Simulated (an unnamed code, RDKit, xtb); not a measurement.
# Solving C3H2FSn, step by step, part 2 of 2

Only the formula C3H2FSn is given (odd number of electrons). Aim: find the structure of lowest free energy at 298.15 K, then its properties.

xtb, the unnamed code and PySCF; isolated molecules. Earlier steps stand in the parts before.

### 10 Last filter: a higher level

Single points at CCSD(T)/def2-SVP on the refined geometries decide the order.

c030a, CCSD(T)/def2-SVP:

The input, input.yaml:

```yaml
crystal:
  periodic: [false, false, false]
  atoms:
    - {symbol: C, position_ang: [1.307119, -0.996638, 1.016056]}
    - {symbol: C, position_ang: [1.156937, 0.190582, 0.369182]}
    - {symbol: C, position_ang: [1.000774, 1.278532, -0.228566]}
    - {symbol: F, position_ang: [-0.964987, 3.078734, -1.673341]}
    - {symbol: Sn, position_ang: [0.938779, 3.184356, -1.217851]}
    - {symbol: H, position_ang: [0.461026, -1.679384, 1.138809]}
    - {symbol: H, position_ang: [2.275069, -1.296891, 1.428257]}
basis:
  gaussian:
    orbitals: def2-SVP
magnetization:
  spin_polarized: true
  initial_magnetization: 1
correlation:
  method: ccsd_t
  frozen_orbitals: {Sn: 4, C: 1, H: 0, F: 1}
scf:
  omitted_lower_state_checks: [cluster_reference]
```

On the command line:

```console
$ dft run input.yaml --threads 2 --pin off --max-ram 4350MiB --events-out events.jsonl --progress --plain --runs-dir runs
```

The program printed, cut to the lines that bear on the results:

```text
Warning: RAYON_NUM_THREADS=2 ignored (pool sized by the plan → 2); use --threads N
Functional definition: HF
  name "HF"
[...]
1011 factors; integrals over basis functions are off by at most 1.3e-3 eV
[...]
mean field -11628.37045124 eV, -427.3347320904 hartree, gradient 3.0e-6 eV, S^2 1.024157; 3 other end points of the search recorded, 0 dependent functions left out
8 core orbitals not correlated: weight in the atoms' cores, before any rotation towards them, 1.000 or more for the frozen orbitals, at most 0.000 for the correlated occupied ones
reference -11628.37045124 eV, -427.3347320904 hartree; 18, 17 occupied and 66, 67 virtual orbitals, 1011 factors
second order -16.58193700 eV of doubles, -0.00000000 eV of singles
cycle   1  -16.96668634 eV  change   -3.8e-1 eV  update   1.4e-1
[...]
cycle  11  -17.91290428 eV  change    1.8e-5 eV  update   4.4e-5
perturbative correction -0.63809045 eV, -0.0234493915 hartree
Total energy: -11646.92144597 eV, -428.0164685726 hartree
Checks for a lower state left out: cluster_reference
```

Wall time 19 s (2 threads of Intel Xeon 6975P-C (Granite Rapids), shared host); peak memory 0.85 GiB.

### 11 c030a at MP2/def2-TZVPP

input.yaml, as its differences from that of step 10:

```diff
@@ -1 +1,3 @@
+basis:
+  gaussian: {orbitals: def2-TZVPP}
 crystal:
@@ -10,12 +12,3 @@
     - {symbol: H, position_ang: [2.275069, -1.296891, 1.428257]}
-basis:
-  gaussian:
-    orbitals: def2-SVP
-magnetization:
-  spin_polarized: true
-  initial_magnetization: 1
-correlation:
-  method: ccsd_t
-  frozen_orbitals: {Sn: 4, C: 1, H: 0, F: 1}
-scf:
-  omitted_lower_state_checks: [cluster_reference]
+magnetization: {spin_polarized: true, initial_magnetization: 1}
+correlation: {method: mp2, frozen_orbitals: {Sn: 4, C: 1, H: 0, F: 1}}
```

On the command line:

```console
$ dft run input.yaml --threads 2 --pin off --max-ram 4350MiB --events-out events.jsonl --progress --plain --runs-dir runs
```

The program printed:

```text
Warning: RAYON_NUM_THREADS=2 ignored (pool sized by the plan → 2); use --threads N
Functional definition: HF
  name "HF"
  exchange = exact_x
  correlation = 0
1424 factors; integrals over basis functions are off by at most 8.4e-4 eV
mean field evaluation 1: about -11630.9033 eV, gradient 3.0e1 eV
mean field evaluation 2: about -11630.9135 eV, gradient 3.0e1 eV
mean field evaluation 4: about -11635.4111 eV, gradient 3.6e0 eV
mean field evaluation 8: about -11635.6867 eV, gradient 4.9e-1 eV
mean field evaluation 16: about -11635.7224 eV, gradient 1.5e-4 eV
mean field -11635.72241191 eV, -427.6049116619 hartree, gradient 3.1e-6 eV, S^2 1.013571; 2 other end points of the search recorded, 0 dependent functions left out
8 core orbitals not correlated: weight in the atoms' cores, before any rotation towards them, 1.000 or more for the frozen orbitals, at most 0.000 for the correlated occupied ones
reference -11635.72241191 eV, -427.6049116619 hartree; 18, 17 occupied and 176, 177 virtual orbitals, 1424 factors
second order -26.29761677 eV of doubles, -0.00000000 eV of singles
Total energy: -11662.02002868 eV, -428.5713312530 hartree
```

Wall time 6.9 s (2 threads of Intel Xeon 6975P-C (Granite Rapids), shared host).

### 12 c808a at CCSD(T)/def2-SVP

The input, input.yaml:

```yaml
crystal:
  periodic: [false, false, false]
  atoms:
    - {symbol: C, position_ang: [0.795392, 1.935979, 1.753549]}
    - {symbol: C, position_ang: [1.034391, 1.199576, 0.789461]}
    - {symbol: C, position_ang: [1.207465, 0.352888, -0.269625]}
    - {symbol: F, position_ang: [0.727828, -1.689319, -2.389005]}
    - {symbol: Sn, position_ang: [-0.406468, -0.938010, -0.971143]}
    - {symbol: H, position_ang: [0.615284, 2.586023, 2.589516]}
    - {symbol: H, position_ang: [2.181864, 0.324913, -0.775876]}
basis:
  gaussian:
    orbitals: def2-SVP
magnetization:
  spin_polarized: true
  initial_magnetization: 1
correlation:
  method: ccsd_t
  frozen_orbitals: {Sn: 4, C: 1, H: 0, F: 1}
scf:
  omitted_lower_state_checks: [cluster_reference]
```

On the command line:

```console
$ dft run input.yaml --threads 2 --pin off --max-ram 4350MiB --events-out events.jsonl --progress --plain --runs-dir runs
```

The program printed, cut to the lines that bear on the results:

```text
Warning: RAYON_NUM_THREADS=2 ignored (pool sized by the plan → 2); use --threads N
Functional definition: HF
  name "HF"
[...]
1010 factors; integrals over basis functions are off by at most 1.2e-3 eV
[...]
mean field -11628.00121794 eV, -427.3211630170 hartree, gradient 9.5e-6 eV, S^2 0.968103; 5 other end points of the search recorded, 0 dependent functions left out
8 core orbitals not correlated: weight in the atoms' cores, before any rotation towards them, 1.000 or more for the frozen orbitals, at most 0.000 for the correlated occupied ones
reference -11628.00121794 eV, -427.3211630170 hartree; 18, 17 occupied and 66, 67 virtual orbitals, 1010 factors
second order -16.73173877 eV of doubles, -0.00000000 eV of singles
cycle   1  -17.08689729 eV  change   -3.6e-1 eV  update   1.4e-1
[...]
cycle  14  -17.99101127 eV  change   -7.0e-6 eV  update   1.2e-5
perturbative correction -0.63627792 eV, -0.0233827821 hartree
Total energy: -11646.62850713 eV, -428.0057032686 hartree
Checks for a lower state left out: cluster_reference
```

Run time: 22 s. Hardware: 2 threads of Intel Xeon 6975P-C (Granite Rapids), shared host; peak memory 0.85 GiB.

### 13 The ranking

Energies in kcal/mol from c030a; G adds the thermal terms to the CCSD(T)/def2-SVP energy. The columns left of the relaxed level are at the tight-binding geometries.

```tsv
label	SMILES	spin	GFN2-xTB	HF/STO-3G	r2SCAN-D4/def2-SVP	PBE0-D3(BJ)/def2-SVP	HF/def2-SVP	MP2/def2-SVP	CCSD(T)/def2-SVP	G	share at equilibrium	T1
c030a	[CH2][C][C][Sn][F] ‡	doublet	0.0	0.0	0.0	0.0	0.0	0.0	0.0	0.0	100.0 %	0.029
c808a	[CH][C][CH][Sn][F] ‡	doublet	7.6	10.9	6.4	5.7	8.5	5.1	6.8	7.2	< 0.1 %	0.028
c424a	[CH][C][CH][Sn][F] ‡	doublet	9.0	11.5	7.6	7.0	10.4	6.6	8.0	8.6	< 0.1 %	0.028
```

‡ marks the bonded skeleton alone, with all bonds drawn single: no Lewis structure was assigned that passes a check against the bond lengths.

Lowest found: c030a, `[CH2][C][C][Sn][F]` ‡, a doublet of point group Cs. Bond lengths: C1–C2 1.360 Å, C2–C3 1.251 Å, C3–Sn5 2.148 Å, F4–Sn5 1.960 Å, C1–H6 1.094 Å, C1–H7 1.094 Å. Angles: C1–C2–C3 179.1°, C2–C3–Sn5 174.3°, C3–Sn5–F4 95.0°, C2–C1–H6 120.8°, C2–C1–H7 121.1°, H6–C1–H7 118.1°.

```xyz
7

C     1.3071   -0.9966    1.0161
C     1.1569    0.1906    0.3692
C     1.0008    1.2785   -0.2286
F    -0.9650    3.0787   -1.6733
Sn    0.9388    3.1844   -1.2179
H     0.4610   -1.6794    1.1388
H     2.2751   -1.2969    1.4283
```

‡ marks the bonded skeleton alone, with all bonds drawn single: no Lewis structure was assigned that passes a check against the bond lengths.

### 14 Density, orbitals and dipole (PBE0/def2-TZVPD)

The input, input.yaml:

```yaml
crystal:
  periodic: [false, false, false]
  atoms:
    - {symbol: C, position_ang: [1.307119, -0.996638, 1.016056]}
    - {symbol: C, position_ang: [1.156937, 0.190582, 0.369182]}
    - {symbol: C, position_ang: [1.000774, 1.278532, -0.228566]}
    - {symbol: F, position_ang: [-0.964987, 3.078734, -1.673341]}
    - {symbol: Sn, position_ang: [0.938779, 3.184356, -1.217851]}
    - {symbol: H, position_ang: [0.461026, -1.679384, 1.138809]}
    - {symbol: H, position_ang: [2.275069, -1.296891, 1.428257]}
basis:
  gaussian: {orbitals: def2-TZVPD}
magnetization: {spin_polarized: true, initial_magnetization: 1}
hamiltonian: {xc: {name: PBE0}}
output: {forces: true, orbitals: {seedname: orbitals}}
```

On the command line:

```console
$ dft run input.yaml --threads 2 --pin off --max-ram 4350MiB --events-out events.jsonl --progress --plain --runs-dir runs
```

The program printed, cut to the lines that bear on the results:

```text
Warning: RAYON_NUM_THREADS=2 ignored (pool sized by the plan → 2); use --threads N
Functional definition: PBE0
  name "PBE0"
[...]
1309 factors; their error is unknown
[...]
mean field -11686.15821117 eV, -429.4583930980 hartree, gradient 4.7e-5 eV, S^2 0.779616; 0 other end points of the search recorded, 0 dependent functions left out
[...]
reference -11686.15825082 eV, -429.4583945550 hartree; 26, 25 occupied and 199, 200 virtual orbitals, 1309 factors
Total energy: -11686.15825082 eV, -429.4583945550 hartree
Atom 0 at     1.307119    -0.996638     1.016056 Å, force    -0.012997     0.027561    -0.017573 eV/Å
Atom 1 at     1.156937     0.190582     0.369182 Å, force    -0.028348     0.336650    -0.179669 eV/Å
Atom 2 at     1.000774     1.278532    -0.228566 Å, force     0.068966    -0.488122     0.268222 eV/Å
Atom 3 at    -0.964987     3.078734    -1.673341 Å, force     0.226631     0.012075     0.054466 eV/Å
Atom 4 at     0.938779     3.184356    -1.217851 Å, force    -0.212801    -0.225847     0.058245 eV/Å
Atom 5 at     0.461026    -1.679384     1.138809 Å, force     0.266198     0.228119    -0.045442 eV/Å
Atom 6 at     2.275069    -1.296891     1.428257 Å, force    -0.307649     0.109564    -0.138249 eV/Å
Dipole moment:     0.598337    -0.085162     0.203763 e Å
```

Wall time 8.7 s (2 threads of Intel Xeon 6975P-C (Granite Rapids), shared host); peak memory 0.73 GiB.

### 15 Frequencies after a tight-binding relaxation (GFN2-xTB)

The input, start.xyz:

```xyz
7
c030a
C      1.307119    -0.996638     1.016056
C      1.156937     0.190582     0.369182
C      1.000774     1.278532    -0.228566
F     -0.964987     3.078734    -1.673341
Sn     0.938779     3.184356    -1.217851
H      0.461026    -1.679384     1.138809
H      2.275069    -1.296891     1.428257
```

On the command line:

```console
$ xtb start.xyz --gfn 2 --ohess tight --uhf 1
```

The program printed, cut to the lines that bear on the results:

```text
* xtb version 6.7.1
[...]
          :  # basis functions                  28          :
[...]
          :  # electrons                        25          :
[...]
          :  Hamiltonian                  GFN2-xTB          :
[...]
          :  net charge                          0          :
          :  unpaired electrons                  1          :
[...]
   *** convergence criteria satisfied after 20 iterations ***
[...]
   *** GEOMETRY OPTIMIZATION CONVERGED AFTER 11 ITERATIONS ***
[...]
   *** convergence criteria satisfied after 3 iterations ***
[...]
         ::                     SUMMARY                     ::
         :::::::::::::::::::::::::::::::::::::::::::::::::::::
         :: total energy             -14.215934303442 Eh    ::
         :: gradient norm              0.000249232596 Eh/a0 ::
         :: HOMO-LUMO gap              2.169301553014 eV    ::
         ::.................................................::
         :: SCC energy               -14.386060834608 Eh    ::
         :: -> isotropic ES            0.011732933452 Eh    ::
         :: -> anisotropic ES          0.005032575612 Eh    ::
         :: -> anisotropic XC          0.007511253983 Eh    ::
         :: -> dispersion             -0.004034503701 Eh    ::
         :: repulsion energy           0.170126531165 Eh    ::
         :: add. restraining           0.000000000000 Eh    ::
         :: total charge              -0.000000000000 e     ::
         :::::::::::::::::::::::::::::::::::::::::::::::::::::
[...]
        13        1.0000           -0.3335531              -9.0764 (HOMO)
        14                         -0.2538326              -6.9071 (LUMO)
[...]
     #   Z          covCN         q      C6AA      α(0)
     1   6 C        2.833    -0.077    29.916     8.963
     2   6 C        1.963     0.013    30.730     8.952
     3   6 C        1.855    -0.151    35.423     9.614
     4   9 F        0.695    -0.370    13.162     4.283
     5  50 Sn       1.569     0.459   443.901    45.371
     6   1 H        0.926     0.065     2.142     2.289
     7   1 H        0.926     0.060     2.198     2.318
[...]
          | TOTAL ENERGY              -14.215934303436 Eh   |
          | TOTAL ENTHALPY            -14.175125068284 Eh   |
          | TOTAL FREE ENERGY         -14.217086651373 Eh   |
          | GRADIENT NORM               0.000249114569 Eh/α |
[...]
```

### 16 The cation at the same geometry (PBE0/def2-TZVPD)

input.yaml, as its differences from that of step 14:

```diff
@@ -12,4 +12,3 @@
   gaussian: {orbitals: def2-TZVPD}
-magnetization: {spin_polarized: true, initial_magnetization: 1}
+total_charge: 1
 hamiltonian: {xc: {name: PBE0}}
-output: {forces: true, orbitals: {seedname: orbitals}}
```

On the command line:

```console
$ dft run input.yaml --threads 2 --pin off --max-ram 4350MiB --events-out events.jsonl --progress --plain --runs-dir runs
```

The program printed:

```text
Warning: RAYON_NUM_THREADS=2 ignored (pool sized by the plan → 2); use --threads N
Functional definition: PBE0
  name "PBE0"
  parameter a = 0.25
  parameter kappa = 0.804
  parameter beta = 0.06672455060314922
  exchange = (1 - a)*pbe_x(kappa = kappa, mu = beta*pi^2/3) + a*exact_x
  correlation = pbe_c(beta = beta)
1309 factors; their error is unknown
mean field evaluation 1: about -11637.2458 eV, gradient 1.1e2 eV
mean field evaluation 2: about -11137.9397 eV, gradient 3.1e2 eV
mean field evaluation 4: about -11649.5232 eV, gradient 9.5e1 eV
mean field evaluation 8: about -11677.5350 eV, gradient 4.0e0 eV
mean field evaluation 16: about -11677.6645 eV, gradient 1.8e-3 eV
mean field -11677.66449506 eV, -429.1462547881 hartree, gradient 3.4e-5 eV, S^2 0.000000; 0 other end points of the search recorded, 0 dependent functions left out
reference -11677.66453449 eV, -429.1462562373 hartree; 25, 25 occupied and 200, 200 virtual orbitals, 1309 factors
Total energy: -11677.66453449 eV, -429.1462562373 hartree
```

Wall time 3.3 s (2 threads of Intel Xeon 6975P-C (Granite Rapids), shared host).

Difference from the parent: 8.49 eV. Only this spin of the product was run; a higher spin can lie lower.

### 17 The anion at the same geometry (PBE0/def2-TZVPD)

input.yaml, as its differences from that of step 16:

```diff
@@ -11,4 +11,10 @@
 basis:
-  gaussian: {orbitals: def2-TZVPD}
-total_charge: 1
-hamiltonian: {xc: {name: PBE0}}
+  gaussian:
+    orbitals: def2-TZVPD
+total_charge: -1
+magnetization:
+  spin_polarized: false
+hamiltonian:
+  xc: {name: PBE0}
+scf:
+  lower_state_search: "off"
```

On the command line:

```console
$ dft run input.yaml --threads 2 --pin off --max-ram 4350MiB --events-out events.jsonl --progress --plain --runs-dir runs
```

The program printed, cut to the lines that bear on the results:

```text
Warning: RAYON_NUM_THREADS=2 ignored (pool sized by the plan → 2); use --threads N
Functional definition: PBE0
  name "PBE0"
[...]
1309 factors; their error is unknown
[...]
mean field -11688.03340740 eV, -429.5273052884 hartree, gradient 4.5e-6 eV, S^2 0.000000; 0 other end points of the search recorded, 0 dependent functions left out
reference -11688.03344407 eV, -429.5273066361 hartree; 26, 26 occupied and 199, 199 virtual orbitals, 1309 factors
Total energy: -11688.03344407 eV, -429.5273066361 hartree
Checks for a lower state left out: stability, starts, cluster_reference, orbital_swaps, neighbouring_geometries, increment
```

It took 1.9 s on 2 threads of Intel Xeon 6975P-C (Granite Rapids), shared host.

Parent less the species with the added electron: 1.88 eV.

### 18 The quartet at the same geometry (PBE0/def2-TZVPD)

input.yaml, as its differences from that of step 17:

```diff
@@ -13,8 +13,6 @@
     orbitals: def2-TZVPD
-total_charge: -1
-magnetization:
-  spin_polarized: false
 hamiltonian:
   xc: {name: PBE0}
-scf:
-  lower_state_search: "off"
+magnetization:
+  spin_polarized: true
+  initial_magnetization: 3
```

On the command line:

```console
$ dft run input.yaml --threads 2 --pin off --max-ram 4350MiB --events-out events.jsonl --progress --plain --runs-dir runs
```

The program printed:

```text
Warning: RAYON_NUM_THREADS=2 ignored (pool sized by the plan → 2); use --threads N
Functional definition: PBE0
  name "PBE0"
  parameter a = 0.25
  parameter kappa = 0.804
  parameter beta = 0.06672455060314922
  exchange = (1 - a)*pbe_x(kappa = kappa, mu = beta*pi^2/3) + a*exact_x
  correlation = pbe_c(beta = beta)
1309 factors; their error is unknown
mean field evaluation 1: about -11663.5156 eV, gradient 5.5e1 eV
mean field evaluation 2: about -11486.6134 eV, gradient 1.6e2 eV
mean field evaluation 4: about -11676.9091 eV, gradient 3.3e1 eV
mean field evaluation 8: about -11683.1391 eV, gradient 1.1e0 eV
mean field evaluation 16: about -11683.2380 eV, gradient 4.9e-3 eV
mean field evaluation 32: about -11682.9610 eV, gradient 1.6e0 eV
mean field -11683.23800843 eV, -429.3510776267 hartree, gradient 2.5e-5 eV, S^2 3.783259; 2 other end points of the search recorded, 0 dependent functions left out
reference -11683.23804904 eV, -429.3510791190 hartree; 27, 24 occupied and 198, 201 virtual orbitals, 1309 factors
Total energy: -11683.23804904 eV, -429.3510791190 hartree
```

It took 9 s on 2 threads of Intel Xeon 6975P-C (Granite Rapids), shared host; peak memory 0.73 GiB.

It lies 2.92 eV above the doublet.

### 19 Summary of results

The summary covers parts 1 to 2.

```
                                                       quantity                                                                                 value
                                         lowest structure found                                                     [CH2][C][C][Sn][F] ‡, doublet, Cs
                                                  next finalist                               [CH][C][CH][Sn][F] ‡, doublet, 7.2 kcal/mol higher in G
                      share at equilibrium, among the finalists                                                                               100.0 %
                                                         funnel  169 starts, 78 minima at GFN2-xTB, 10 screening runs, 2 rescued, 5 relaxed, 3 ranked
harmonic wavenumbers, lowest and highest (PBE0-D3(BJ)/def2-SVP)                                                                      66 and 3265 cm⁻¹
                            rotational constants, same geometry                                                         0.2722, 0.03905, 0.03415 cm⁻¹
                                dipole moment (PBE0/def2-TZVPD)                                                                                3.06 D
           HOMO energy (highest over α and β) (PBE0/def2-TZVPD)                                                                              -6.55 eV
            LUMO energy (lowest over α and β) (PBE0/def2-TZVPD)                                                                              -3.47 eV
             vertical ionisation energy (to the singlet cation)                                                                               8.49 eV
                                     vertical electron affinity                                                                               1.88 eV
                                  vertical quartet less doublet                                                                              +2.92 eV
```

**Reading.** `[CH2][C][C][Sn][F]` ‡ comes out lowest. Among the finalists first place is clear (7.2 kcal/mol); structures outside the list aren't covered. GFN2-xTB, r2SCAN-D4/def2-SVP, PBE0-D3(BJ)/def2-SVP, HF/def2-SVP and MP2/def2-SVP already put its bonding pattern lowest among the structures in one piece; HF/STO-3G favours the doublet [F][C]1[CH][Sn][CH]1 ‡ (c964a, not a finalist). Spin-orbit coupling, which matters for elements this heavy, is left out. One minimum inside the window was never screened. The search is not exhaustive (a finite list of starts, one conformer a finalist), so a lower isomer can't be ruled out. Patterns outside the rules of the enumeration were met only by chance.

‡ marks the bonded skeleton alone, with all bonds drawn single: no Lewis structure was assigned that passes a check against the bond lengths.
